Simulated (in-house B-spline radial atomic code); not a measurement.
# Mc¹³⁺: excited configurations in jj coupling

Aim: the energies of several excited configurations of Mc¹³⁺ above a reference configuration, each from its own self-consistent run.

Program: in-house B-spline radial atomic code version 1. Level of theory: Dirac-Hartree-Fock, average of configuration, Fermi nucleus, basis-set limit. These are calculated values, not measurements, unless marked.

**1. The system**

| Property | Result |
| --- | --- |
| element | moscovium (Z = 115) |
| charge | +13 |
| electrons | 102 |
| configuration | 1s2 2s2 2p6 3s2 3p6 3d10 4s2 4p6 4d10 4f14 5s2 5p6 5d10 5f14 6s2 6p6 6d-2 |
| Hamiltonian | Dirac-Coulomb |
| nucleus | Fermi, rms radius 6.104 fm |

In configurations, a minus sign after the shell means j = l − 1/2 and a plus sign j = l + 1/2; the count of electrons follows.

The configuration is taken from the isoelectronic series, and need not be the lowest at this charge.

Settings, as recorded:

```ini
Z = 115
electrons = 102.0
configuration = 1s2 2s2 2p6 3s2 3p6 3d10 4s2 4p6 4d10 4f14 5s2 5p6 5d10 5f14 6s2 6p6 6d-2
hamiltonian = dirac
method = hf
spin_polarised = False
nucleus = fermi
rms_radius = 6.103572572549927
mass_number = 290
atomic_mass = 290.196235
speed_of_light = 137.035999084
```

From the earlier run of the reference: total energy -50903.353997 hartree. Levels, eight at most:

```tsv
orbital	occupation	energy (eV)	<r> (bohr)
5d3/2	4	-593.65	0.5484
5d5/2	6	-555.94	0.5726
6s1/2	2	-398.31	0.8523
6p1/2	2	-349.59	0.8918
5f5/2	6	-338.81	0.6395
5f7/2	8	-330.10	0.6518
6p3/2	4	-279.02	1.058
6d3/2	2	-218.70	1.194
```

**2. Run with 1s2 2s2 2p6 3s2 3p6 3d10 4s2 4p6 4d10 4f14 5s2 5p6 5d-3 5d+6 5f14 6s2 6p6 6d+2 7d+1**

Settings, as recorded:

```ini
Z = 115
electrons = 102.0
configuration = 1s2 2s2 2p6 3s2 3p6 3d10 4s2 4p6 4d10 4f14 5s2 5p6 5d-3 5d+6 5f14 6s2 6p6 6d+2 7d+1
hamiltonian = dirac
method = hf
spin_polarised = False
nucleus = fermi
rms_radius = 6.103572572549927
mass_number = 290
atomic_mass = 290.196235
speed_of_light = 137.035999084
```

The program writes no log. Results of the run, from its result record (rounded, main fields):

```text
status: converged
iterations: 10
energy [hartree]: {"total": -50885.692906, "kinetic": 74947.2219184, "nuclear": -142189.787954, "coulomb": 17056.7874197, "exact_exchange": -699.914290623}
breit [hartree]: {"gaunt": 98.6644, "retardation": -9.871253, "frequency_dependence": -2.866447}
qed [hartree]: {"uehling": -38.01848, "wichmann_kroll": 2.432642}
recoil [hartree]: 0.04438757
orbitals [hartree, bohr; first row names the columns]:
  - ["name", "occ", "eps", "<r>"]
  - ["1s1/2", 2.0, -7616.6952, 0.0093174]
  - ["2s1/2", 2.0, -1584.5822, 0.038161]
  - ["2p1/2", 2.0, -1545.7357, 0.029334]
  - ["2p3/2", 4.0, -1080.6892, 0.043262]
  - ["3s1/2", 2.0, -438.04835, 0.10165]
  - ["3p1/2", 2.0, -418.7495, 0.09368]
  - ["3p3/2", 4.0, -305.01943, 0.11842]
  - ["3d3/2", 4.0, -274.63363, 0.10091]
  - ["3d5/2", 6.0, -256.02965, 0.10751]
  - ["4s1/2", 2.0, -135.30354, 0.2183]
  - ["4p1/2", 2.0, -125.66121, 0.21355]
  - ["4p3/2", 4.0, -92.700494, 0.25745]
  - ["4d3/2", 4.0, -77.636218, 0.24902]
  - ["4d5/2", 6.0, -72.496027, 0.26024]
  - ["4f5/2", 6.0, -52.85129, 0.23922]
  - ["4f7/2", 8.0, -51.346909, 0.24459]
  - ["5s1/2", 2.0, -43.232661, 0.43134]
  - ["5p1/2", 2.0, -38.675369, 0.43692]
  - ["5p3/2", 4.0, -29.175613, 0.51961]
  - ["5d3/2", 3.0, -22.554036, 0.54552]
  - ["5d5/2", 6.0, -21.215464, 0.56897]
  - ["5f5/2", 6.0, -13.070907, 0.63118]
  - ["5f7/2", 8.0, -12.860574, 0.64366]
  - ["6s1/2", 2.0, -15.195727, 0.84337]
  - ["6p1/2", 2.0, -13.272713, 0.87766]
  - ["6p3/2", 4.0, -10.757038, 1.0413]
  - ["6d5/2", 2.0, -8.1205115, 1.2055]
  - ["7d5/2", 1.0, -4.5258166, 2.2059]
sum_r [bohr^k]: {"-1": 1237.614, "1": 40.10865, "2": 30.95241}
energy_minus_base [hartree]: 17.6610913
```

Wall time 1.3 s (1 thread, shared host).

energy_minus_base is the energy less that of the reference run.

**3. Configuration 1s2 2s2 2p6 3s2 3p6 3d10 4s2 4p6 4d10 4f14 5s2 5p6 5d10 5f14 6s2 6p6 6d+2**

Settings, as recorded:

```ini
Z = 115
electrons = 102.0
configuration = 1s2 2s2 2p6 3s2 3p6 3d10 4s2 4p6 4d10 4f14 5s2 5p6 5d10 5f14 6s2 6p6 6d+2
hamiltonian = dirac
method = hf
spin_polarised = False
nucleus = fermi
rms_radius = 6.103572572549927
mass_number = 290
atomic_mass = 290.196235
speed_of_light = 137.035999084
```

Results of the run:

```text
status: converged
iterations: 9
energy [hartree]: {"total": -50902.8261027, "kinetic": 74964.7269241, "nuclear": -142306.233759, "coulomb": 17141.9693566, "exact_exchange": -703.288624547}
breit [hartree]: {"gaunt": 98.69719, "retardation": -9.874881, "frequency_dependence": -2.865263}
qed [hartree]: {"uehling": -38.01586, "wichmann_kroll": 2.432475}
recoil [hartree]: 0.04436022
orbitals [hartree, bohr; first row names the columns]:
  - ["name", "occ", "eps", "<r>"]
  - ["1s1/2", 2.0, -7615.6611, 0.0093173]
  - ["2s1/2", 2.0, -1583.5542, 0.038162]
  - ["2p1/2", 2.0, -1544.7136, 0.029335]
  - ["2p3/2", 4.0, -1079.6597, 0.043263]
  - ["3s1/2", 2.0, -437.08556, 0.10165]
  - ["3p1/2", 2.0, -417.78622, 0.093686]
  - ["3p3/2", 4.0, -304.06414, 0.11843]
  - ["3d3/2", 4.0, -273.6872, 0.10091]
  - ["3d5/2", 6.0, -255.06293, 0.10752]
  - ["4s1/2", 2.0, -134.39406, 0.21833]
  - ["4p1/2", 2.0, -124.76925, 0.21356]
  - ["4p3/2", 4.0, -91.799616, 0.25753]
  - ["4d3/2", 4.0, -76.769131, 0.24882]
  - ["4d5/2", 6.0, -71.592632, 0.26036]
  - ["4f5/2", 6.0, -51.958579, 0.23939]
  - ["4f7/2", 8.0, -50.440628, 0.24474]
  - ["5s1/2", 2.0, -42.449455, 0.43221]
  - ["5p1/2", 2.0, -37.989241, 0.4382]
  - ["5p3/2", 4.0, -28.438848, 0.52142]
  - ["5d3/2", 4.0, -21.83427, 0.54855]
  - ["5d5/2", 6.0, -20.491074, 0.57234]
  - ["5f5/2", 6.0, -12.478329, 0.63781]
  - ["5f7/2", 8.0, -12.183503, 0.65247]
  - ["6s1/2", 2.0, -14.668756, 0.85174]
  - ["6p1/2", 2.0, -12.788005, 0.88727]
  - ["6p3/2", 4.0, -10.340102, 1.0583]
  - ["6d5/2", 2.0, -7.7800409, 1.2405]
sum_r [bohr^k]: {"-1": 1238.626, "1": 38.77912, "2": 26.58962}
energy_minus_base [hartree]: 0.527894615
```

It took 1.1 s on 1 thread, shared host.

**4. Configuration 1s2 2s2 2p6 3s2 3p6 3d10 4s2 4p6 4d10 4f14 5s2 5p6 5d10 5f14 6s2 6p6 6d-1 6d+1**

Settings, as recorded:

```ini
Z = 115
electrons = 102.0
configuration = 1s2 2s2 2p6 3s2 3p6 3d10 4s2 4p6 4d10 4f14 5s2 5p6 5d10 5f14 6s2 6p6 6d-1 6d+1
hamiltonian = dirac
method = hf
spin_polarised = False
nucleus = fermi
rms_radius = 6.103572572549927
mass_number = 290
atomic_mass = 290.196235
speed_of_light = 137.035999084
```

Results of the run:

```text
status: converged
iterations: 10
energy [hartree]: {"total": -50903.0836098, "kinetic": 74965.4309649, "nuclear": -142309.472505, "coulomb": 17144.1017259, "exact_exchange": -703.143795702}
breit [hartree]: {"gaunt": 98.70019, "retardation": -9.874846, "frequency_dependence": -2.865074}
qed [hartree]: {"uehling": -38.01571, "wichmann_kroll": 2.432465}
recoil [hartree]: 0.04435967
orbitals [hartree, bohr; first row names the columns]:
  - ["name", "occ", "eps", "<r>"]
  - ["1s1/2", 2.0, -7615.6317, 0.0093173]
  - ["2s1/2", 2.0, -1583.5265, 0.038162]
  - ["2p1/2", 2.0, -1544.6887, 0.029335]
  - ["2p3/2", 4.0, -1079.6297, 0.043263]
  - ["3s1/2", 2.0, -437.06148, 0.10165]
  - ["3p1/2", 2.0, -417.76325, 0.093686]
  - ["3p3/2", 4.0, -304.03966, 0.11843]
  - ["3d3/2", 4.0, -273.66781, 0.10091]
  - ["3d5/2", 6.0, -255.03629, 0.10752]
  - ["4s1/2", 2.0, -134.37071, 0.21833]
  - ["4p1/2", 2.0, -124.75029, 0.21356]
  - ["4p3/2", 4.0, -91.77551, 0.25753]
  - ["4d3/2", 4.0, -76.752929, 0.2488]
  - ["4d5/2", 6.0, -71.565492, 0.26037]
  - ["4f5/2", 6.0, -51.937779, 0.2394]
  - ["4f7/2", 8.0, -50.416332, 0.24474]
  - ["5s1/2", 2.0, -42.427187, 0.43221]
  - ["5p1/2", 2.0, -37.978009, 0.43813]
  - ["5p3/2", 4.0, -28.412639, 0.5215]
  - ["5d3/2", 4.0, -21.825308, 0.54845]
  - ["5d5/2", 6.0, -20.460861, 0.57248]
  - ["5f5/2", 6.0, -12.464804, 0.63866]
  - ["5f7/2", 8.0, -12.15739, 0.65216]
  - ["6s1/2", 2.0, -14.653291, 0.85201]
  - ["6p1/2", 2.0, -12.817715, 0.88955]
  - ["6p3/2", 4.0, -10.297067, 1.0582]
  - ["6d3/2", 1.0, -8.0404499, 1.1934]
  - ["6d5/2", 1.0, -7.763926, 1.2416]
sum_r [bohr^k]: {"-1": 1238.654, "1": 38.74094, "2": 26.4822}
energy_minus_base [hartree]: 0.270387484
```

Run time: 1.2 s. Hardware: 1 thread, shared host.

**5. The excitation energies**

| net move | configuration | energy above the reference (eV) | largest <r> (bohr) |
| --- | --- | --- | --- |
| 6d3/2 → 6d5/2 | 1s2 2s2 2p6 3s2 3p6 3d10 4s2 4p6 4d10 4f14 5s2 5p6 5d10 5f14 6s2 6p6 6d-1 6d+1 | 7.358 | 1.24 |
| 2×6d3/2 → 2×6d5/2 | 1s2 2s2 2p6 3s2 3p6 3d10 4s2 4p6 4d10 4f14 5s2 5p6 5d10 5f14 6s2 6p6 6d+2 | 14.365 | 1.24 |
| 5d3/2, 2×6d3/2 → 2×6d5/2, 7d5/2 | 1s2 2s2 2p6 3s2 3p6 3d10 4s2 4p6 4d10 4f14 5s2 5p6 5d-3 5d+6 5f14 6s2 6p6 6d+2 7d+1 | 480.58 | 2.21 |

**Reading.** The lowest of them is 6d3/2 → 6d5/2 at 7.358 eV and the highest 5d3/2, 2×6d3/2 → 2×6d5/2, 7d5/2 at 480.58 eV. 1 of them lies more than 2 % above the ionisation threshold that Koopmans' theorem gives (218.70 eV), where such states can decay by emitting an electron. Two partly filled shells share a symmetry and can mix in the average, which may lower the energy, for: 5d3/2, 2×6d3/2 → 2×6d5/2, 7d5/2. These are averages over configurations, without correlation, not spectroscopic levels.
